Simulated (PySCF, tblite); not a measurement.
# C₃H₉BrGeSi: geometry, infrared bands and NMR shifts

What infrared bands and NMR shifts should C₃H₉BrGeSi (`C[C@]1(Br)[SiH2][CH2][GeH2]1`) show?

The runs use tblite 0.8.0 and PySCF 2.14.0, with density-fitted response routines of our own; the level of theory stands in each step. All values are computed, except where a source is named. Atoms count from 0, in the outputs and in this text.

## 1. The starting structure

15 atoms, charge 0, multiplicity 1; geometry from: force field or distance geometry start.

Bonds of the start (Å): C0–C1 1.53, C1–Br2 1.95, C1–Si3 1.87, Si3–C4 1.86, C4–Ge5 1.94, Ge5–C1 1.94, C0–H6 1.12, C0–H7 1.12, C0–H8 1.11, Si3–H9 1.46, Si3–H10 1.48, C4–H11 1.12, C4–H12 1.11, Ge5–H13 1.55, Ge5–H14 1.55.

## 2. Relaxing the molecule with GFN2-xTB

The job: settings as JSON, then the geometry in Å.

```
{"job": {"kind": "relax", "xc": "GFN2-xTB", "basis": "xTB"}, "charge": 0, "multiplicity": 1}
C      1.838300    -0.148600    -0.476000
C      0.640600    -0.094400     0.473900
Br     1.200300    -0.258200     2.339000
Si    -0.690100    -1.332900     0.046700
C     -1.803000     0.134000    -0.216200
Ge    -0.466700     1.477600     0.205800
H      1.491300    -0.038500    -1.531900
H      2.538500     0.687300    -0.240500
H      2.372700    -1.114200    -0.364100
H     -0.412900    -2.063900    -1.190100
H     -1.117700    -2.142600     1.211300
H     -2.132200     0.208500    -1.279300
H     -2.651500     0.158300     0.505200
H     -0.777200     2.225800     1.524700
H     -0.034800     2.309800    -1.030400
```

Launch:

```console
$ OMP_NUM_THREADS=1 python probes_run.py task.json out
```

The driver reads the jobs from task.json and runs them one after another.

What it wrote:

```text
step      E/eV     max force
  0    -508.50038    2.313
  1    -508.67875    0.648
  2    -508.73077    0.619
  3    -508.77071    0.540
  4    -508.82052    0.588
  5    -508.86232    0.483
  6    -508.88550    0.347
  7    -508.89580    0.240
  8    -508.90144    0.193
  9    -508.90482    0.165
 10    -508.90699    0.171
 11    -508.90872    0.169
 12    -508.91069    0.154
 13    -508.91282    0.122
 14    -508.91446    0.096
 15    -508.91551    0.085
 16    -508.91628    0.080
 17    -508.91688    0.074
 18    -508.91730    0.061
 19    -508.91759    0.049
 20    -508.91786    0.047
 21    -508.91820    0.062
 22    -508.91868    0.078
 23    -508.91928    0.087
 24    -508.91988    0.093
 25    -508.92040    0.080
 26    -508.92079    0.056
 27    -508.92107    0.064
 28    -508.92130    0.055
 29    -508.92146    0.030
 30    -508.92159    0.030
 31    -508.92172    0.030
 32    -508.92186    0.041
 33    -508.92199    0.030
 34    -508.92210    0.028
 35    -508.92219    0.025
 36    -508.92226    0.029
 37    -508.92233    0.027
 38    -508.92238    0.019
 39    -508.92242    0.018
 40    -508.92247    0.021
 41    -508.92253    0.029
 42    -508.92259    0.025
 43    -508.92265    0.018
 44    -508.92269    0.016
 45    -508.92274    0.016
 46    -508.92279    0.020
 47    -508.92286    0.023
 48    -508.92295    0.033
 49    -508.92306    0.034
 50    -508.92318    0.036
 51    -508.92332    0.037
 52    -508.92348    0.033
 53    -508.92374    0.052
 54    -508.92415    0.074
 55    -508.92472    0.076
 56    -508.92529    0.076
 57    -508.92584    0.052
 58    -508.92629    0.053
 59    -508.92672    0.057
 60    -508.92724    0.068
 61    -508.92791    0.071
 62    -508.92881    0.093
 63    -508.92997    0.134
 64    -508.93066    0.152
 65    -508.92849    0.245
 66    -508.93323    0.076
 67    -508.93425    0.078
 68    -508.93667    0.076
 69    -508.93769    0.077
 70    -508.93838    0.075
 71    -508.93890    0.062
 72    -508.93942    0.062
 73    -508.93993    0.082
 74    -508.94087    0.091
 75    -508.94204    0.086
 76    -508.94326    0.081
 77    -508.94418    0.064
 78    -508.94481    0.056
 79    -508.94521    0.045
 80    -508.94546    0.032
 81    -508.94562    0.030
 82    -508.94574    0.026
 83    -508.94583    0.020
 84    -508.94589    0.018
 85    -508.94595    0.018
 86    -508.94599    0.016
 87    -508.94603    0.013
 88    -508.94605    0.013
 89    -508.94606    0.010
 90    -508.94607    0.008
```

The steps of the relaxation: (not every step is listed)

| step | energy from step 0 (eV) | largest force (eV/Å) |
| --- | --- | --- |
| 0 | 0.0000 | 2.3134 |
| 1 | -0.1784 | 0.6479 |
| 2 | -0.2304 | 0.6193 |
| 3 | -0.2703 | 0.5397 |
| 4 | -0.3201 | 0.5883 |
| 5 | -0.3619 | 0.4826 |
| 6 | -0.3851 | 0.3465 |
| 7 | -0.3954 | 0.2399 |
| 8 | -0.4011 | 0.1925 |
| 15 | -0.4151 | 0.0850 |
| 22 | -0.4183 | 0.0781 |
| 29 | -0.4211 | 0.0295 |
| 36 | -0.4219 | 0.0293 |
| 43 | -0.4223 | 0.0180 |
| 50 | -0.4228 | 0.0359 |
| 57 | -0.4255 | 0.0520 |
| 64 | -0.4303 | 0.1525 |
| 71 | -0.4385 | 0.0620 |
| 78 | -0.4444 | 0.0555 |
| 85 | -0.4456 | 0.0179 |
| 86 | -0.4456 | 0.0159 |
| 87 | -0.4457 | 0.0132 |
| 88 | -0.4457 | 0.0127 |
| 89 | -0.4457 | 0.0097 |
| 90 | -0.4457 | 0.0078 |

Distances of close pairs at the start and the end, largest changes first:

| bond | before (Å) | after (Å) | change (Å) |
| --- | --- | --- | --- |
| C1–Ge5 | 1.941 | 2.013 | +0.071 |
| C1–Si3 | 1.867 | 1.933 | +0.066 |
| Si3–C4 | 1.860 | 1.917 | +0.057 |
| C4–Ge5 | 1.941 | 1.995 | +0.053 |
| C1–Br2 | 1.954 | 1.993 | +0.039 |
| Ge5–H14 | 1.552 | 1.514 | -0.038 |
| Ge5–H13 | 1.548 | 1.511 | -0.037 |
| C4–H11 | 1.115 | 1.085 | -0.030 |

The final coordinates are the input of the step that follows.

## 3. Harmonic vibrations with GFN2-xTB

The job: settings as JSON, then the geometry in Å.

```
{"job": {"kind": "ir", "xc": "GFN2-xTB", "basis": "xTB"}, "charge": 0, "multiplicity": 1}
C      2.052522    -0.206191    -0.304005
C      0.687105    -0.087646     0.320313
Br     0.857486    -0.204915     2.302309
Si    -0.735176    -1.306351    -0.158792
C     -1.988031     0.134252     0.016206
Ge    -0.526661     1.492080     0.034456
H      1.951251    -0.126965    -1.387424
H      2.719696     0.586435     0.037716
H      2.514735    -1.166326    -0.070491
H     -0.569688    -1.720908    -1.553741
H     -0.885972    -2.429000     0.761622
H     -2.709122     0.223054    -0.789883
H     -2.542373     0.095669     0.950465
H     -0.515308     2.546138     1.117425
H     -0.314877     2.178663    -1.298088
```

What it wrote:

```text
mode    cm-1     km/mol
  1      60.8      0.74
  2     116.9      0.73
  3     152.0      0.40
  4     208.8      1.26
  5     229.4      0.37
  6     241.0      1.00
  7     301.4      2.49
  8     375.8      2.81
  9     405.2     13.00
 10     452.9     22.19
 11     495.4      5.03
 12     515.7     17.62
 13     542.4     25.15
 14     576.9     32.39
 15     608.5     44.65
 16     651.2    104.92
 17     680.9     76.29
 18     693.2    120.75
 19     744.7    305.44
 20     753.7    318.99
 21     807.5    158.81
 22     926.3      1.84
 23    1041.8     18.20
 24    1046.5     38.31
 25    1084.9      0.20
 26    1151.9      5.86
 27    1410.0      8.31
 28    1430.0      8.45
 29    1483.6      4.60
 30    1495.8      3.08
 31    1860.7    287.77
 32    1949.7    538.79
 33    2252.3    378.77
 34    2299.3    277.20
 35    2985.9     21.22
 36    2988.7     34.91
 37    2998.1     12.59
 38    3000.7     25.29
 39    3017.8     19.13
```

Which atoms move in the most intense modes:

```
cm⁻¹  km/mol                                 atoms
 693   120.8                     C1 43 %, Si3 15 %
 745   305.4  H10 25 %, C4 25 %, H9 20 %, Si3 14 %
 754   319.0  H10 29 %, H9 29 %, Si3 17 %, C4 13 %
 808   158.8                    H13 48 %, H14 46 %
1861   287.8                    H14 55 %, H13 44 %
1950   538.8                    H13 55 %, H14 44 %
2252   378.8                               H9 97 %
2299   277.2                              H10 97 %
```

## 4. Nuclear shieldings: PBE0/pcSseg-1

Settings changed since step 3:

```diff
@@ -1,2 +1,2 @@
-{"job": {"kind": "ir", "xc": "GFN2-xTB", "basis": "xTB"}, "charge": 0, "multiplicity": 1}
+{"job": {"kind": "nmr", "xc": "PBE0", "basis": "pcSseg-1"}, "charge": 0, "multiplicity": 1}
 C      2.052522    -0.206191    -0.304005
```

Method: GIAO PBE0/pcSseg-1 NMR shielding, non-relativistic, gas phase.

What it wrote:

```text
coarse grid: 58952 points
cycle   1  E = -5058.9408064889  dE = -1.458e+00  |g| = 1.137e+00  |ddm| = 3.745e+00
cycle   2  E = -5058.9066658617  dE =  3.414e-02  |g| = 1.011e+00  |ddm| = 1.049e+00
cycle   3  E = -5059.0184578591  dE = -1.118e-01  |g| = 1.984e-01  |ddm| = 7.503e-01
cycle   4  E = -5059.0249254933  dE = -6.468e-03  |g| = 5.773e-02  |ddm| = 2.000e-01
cycle   5  E = -5059.0257038554  dE = -7.784e-04  |g| = 1.909e-02  |ddm| = 7.116e-02
cycle   6  E = -5059.0257795541  dE = -7.570e-05  |g| = 3.888e-03  |ddm| = 1.955e-02
cycle   7  E = -5059.0257829032  dE = -3.349e-06  |g| = 1.365e-03  |ddm| = 4.943e-03
final grid: 120016 points
cycle   8  E = -5059.0257156711  dE =  7.038e-07  |g| = 2.161e-03  |ddm| = 4.209e-03
cycle   9  E = -5059.0257133284  dE =  2.343e-06  |g| = 3.676e-03  |ddm| = 5.810e-03
cycle  10  E = -5059.0257168922  dE = -3.564e-06  |g| = 2.858e-04  |ddm| = 3.690e-03
cycle  11  E = -5059.0257169099  dE = -1.774e-08  |g| = 3.399e-05  |ddm| = 2.966e-04
cycle  12  E = -5059.0257169102  dE = -2.756e-10  |g| = 6.412e-06  |ddm| = 3.646e-05
converged SCF energy = -5059.0257169102

GIAO shielding tensors (ppm)
atom      isotropic    diamagn.    paramagn.     s11        s22        s33       span
  0 C      155.623     242.049     -86.427    137.695    148.954    180.219     42.525
  1 C      125.166     252.918    -127.752    106.043    127.386    142.069     36.027
  2 Br    2069.649    3123.985   -1054.336   1618.933   1673.766   2916.249   1297.316
  3 Si     359.057     879.033    -519.976    311.408    353.297    412.468    101.060
  4 C      193.518     254.953     -61.435    172.789    200.532    207.234     34.445
  5 Ge    1406.603    2756.659   -1350.056   1303.111   1390.061   1526.637    223.527
  6 H       29.683      29.016       0.668     24.586     27.561     36.902     12.316
  7 H       29.621      28.762       0.859     25.399     27.176     36.287     10.887
  8 H       29.623      28.422       1.201     25.293     27.095     36.482     11.189
  9 H       26.635      29.385      -2.750     23.554     24.391     31.961      8.407
 10 H       26.679      29.086      -2.407     22.565     25.025     32.446      9.882
 11 H       31.094      29.924       1.170     26.061     26.758     40.463     14.402
 12 H       30.361      29.869       0.492     25.531     27.751     37.801     12.270
 13 H       26.661      29.485      -2.824     19.774     22.783     37.426     17.652
 14 H       26.665      29.874      -3.209     20.576     21.424     37.994     17.417
```

Run time: 2.2 min. Hardware: 1 thread of Intel Xeon at 2.50GHz, shared host; peak memory 1 GiB.

The references, computed at this level on geometries of the same kind, shield at (ppm): ¹H TMS 31.72, ¹³C TMS 186.9, ²⁹Si TMS 349.2, ⁷³Ge GeMe4 1331, ⁷⁹Br HBr 2622. Their shielding less the atom's gives the shift. The references are single molecules in the gas phase. Atoms listed in one row are averaged.

```csv
atoms,environment,σ (ppm),δ (ppm)
C1,fully substituted sp3 carbon bonded to Br and Ge and Si,125.2,61.8
C0,methyl carbon,155.6,31.3
C4,sp3 CH2 bonded to Ge and Si,193.5,-6.6
H9,"hydrogen on a silicon bonded to 2 C, in a 4-membered ring",26.64,5.08
H13,"hydrogen on a germanium bonded to 2 C, in a 4-membered ring",26.66,5.06
H14,"hydrogen on a germanium bonded to 2 C, in a 4-membered ring",26.66,5.05
H10,"hydrogen on a silicon bonded to 2 C, in a 4-membered ring",26.68,5.04
"H6, H7, H8",hydrogen on a methyl carbon,29.64,2.07
H12,hydrogen on an sp3 CH2 bonded to Ge and Si,30.36,1.36
H11,hydrogen on an sp3 CH2 bonded to Ge and Si,31.09,0.62
Br2,bromine bonded to C,2070,552
Si3,"silicon bonded to 2 C, 2 H, in a 4-membered ring",359.1,-9.9
Ge5,"germanium bonded to 2 C, 2 H, in a 4-membered ring",1407,-76
```

Charges from the same density, by scheme (e):

```
atoms  Mulliken    IAO  Hirshfeld  ESP fit
   C0     -0.09  -0.41      -0.14    -0.56
   C1     -0.88  -0.46      -0.12    -0.20
  Br2     -0.12  -0.09      -0.05    -0.12
  Si3      0.76   0.75       0.32     0.60
   C4     -0.73  -0.79      -0.25    -0.73
  Ge5      0.49   0.62       0.33     0.49
```

Mayer bond orders: C0–C1 1.01, C1–Br2 0.98, C1–Si3 0.76, Si3–C4 0.89, C4–Ge5 0.96, Ge5–C1 0.79.

Ring of atoms C1, Si3, C4, Ge5: NICS(0) -2.4, NICS(1) -1.7, NICS(1)zz 3.6 ppm (means of both faces).

The fields below are evaluated on a grid from the run's orbitals.

Frontier orbitals at PBE0/pcSseg-1, with the share of their density that lies nearest to each atom:

```
orbital  energy (eV)                     lies on
   HOMO        -7.07  Br2 49 %; C1 22 %; Ge5 8 %
   LUMO        -0.65  Br2 29 %; C1 22 %; Si3 8 %
```

ELF in a plane through or near 6 of the atoms.

Values, 10 rows by 14 columns:
```
0.00 0.00 0.00 0.00 0.00 0.00 0.00 0.00 0.00 0.00 0.00 0.00 0.00 0.00
0.00 0.00 0.00 0.00 0.00 0.00 0.00 0.01 0.02 0.01 0.00 0.00 0.00 0.00
0.00 0.00 0.00 0.00 0.00 0.00 0.05 0.25 0.49 0.23 0.02 0.00 0.00 0.00
0.00 0.00 0.16 0.90 0.49 0.02 0.26 0.17 0.35 0.30 0.10 0.01 0.00 0.00
0.00 0.00 0.73 0.99 0.96 0.33 0.82 0.22 0.23 0.82 0.47 0.08 0.01 0.00
0.00 0.00 0.22 0.82 0.38 0.85 0.64 0.72 0.70 0.31 0.58 0.24 0.03 0.00
0.00 0.00 0.76 0.99 0.92 0.06 0.62 0.55 0.43 0.84 0.29 0.06 0.01 0.00
0.00 0.00 0.00 0.01 0.00 0.01 0.16 0.57 0.65 0.18 0.01 0.00 0.00 0.00
0.00 0.00 0.00 0.00 0.00 0.00 0.02 0.14 0.21 0.04 0.00 0.00 0.00 0.00
0.00 0.00 0.00 0.00 0.00 0.00 0.00 0.00 0.00 0.00 0.00 0.00 0.00 0.00
```
The map spans 10.5 Å across and 10.3 Å up, centred on the molecule. Atoms in the plane (x, y in Å): C0 (-2.1, 0.0), Si3 (0.6, -1.4), C4 (2.0, -0.1), Ge5 (0.7, 1.4), H7 (-2.6, 0.9), H8 (-2.6, -0.9).

On the surface of density 0.002 e/bohr³ the electrostatic potential runs from -0.71 V near Br2 to 1.17 V near H9.

## 5. Summary of results

| quantity | value |
| --- | --- |
| strongest single infrared mode (GFN2-xTB) | 1950 cm⁻¹, 539 km/mol |
| zero-point energy (GFN2-xTB) | 63.0 kcal/mol |
| ¹³C shifts against TMS (PBE0/pcSseg-1) | 61.8, 31.3, -6.6 ppm |
| ¹H shifts against TMS (PBE0/pcSseg-1, means over atoms taken as alike) | 5.08, 5.06, 5.05, 5.04, 2.07, 1.36, 0.62 ppm |
| ⁷⁹Br shifts against HBr (PBE0/pcSseg-1) | 552 ppm |
| ²⁹Si shifts against TMS (PBE0/pcSseg-1) | -9.9 ppm |
| ⁷³Ge shifts against GeMe4 (PBE0/pcSseg-1) | -76 ppm |
| surface potential, least and greatest | -0.71 V and 1.17 V |

The optimisation took 90 steps and gained 0.446 eV; among the close pairs (by a distance rule), C1–Ge5 changed most, from 1.941 to 2.013 Å. No mode is imaginary among the 39: a minimum at this level. The strongest single mode, at 1950 cm⁻¹, moves mainly H13 and H14. GFN2-xTB is a fitted tight-binding method: band positions and strengths are rough. Its intensities can rank the bands wrongly. C1 stands next to heavy halogen, whose spin-orbit shielding this run leaves out, so the computed shift lies too far downfield, most of all for carbon beside Br or I. At PBE0/pcSseg-1: The widest tensor belongs to Br2: span 1297 ppm, with a paramagnetic part of -1054 ppm. By nearest atom (PBE0/pcSseg-1), the HOMO sits on Br2 49 %; C1 22 % and the LUMO on Br2 29 %; C1 22 %. Spin-orbit coupling is left out, which matters for shieldings and couplings at and beside the heavy atoms.
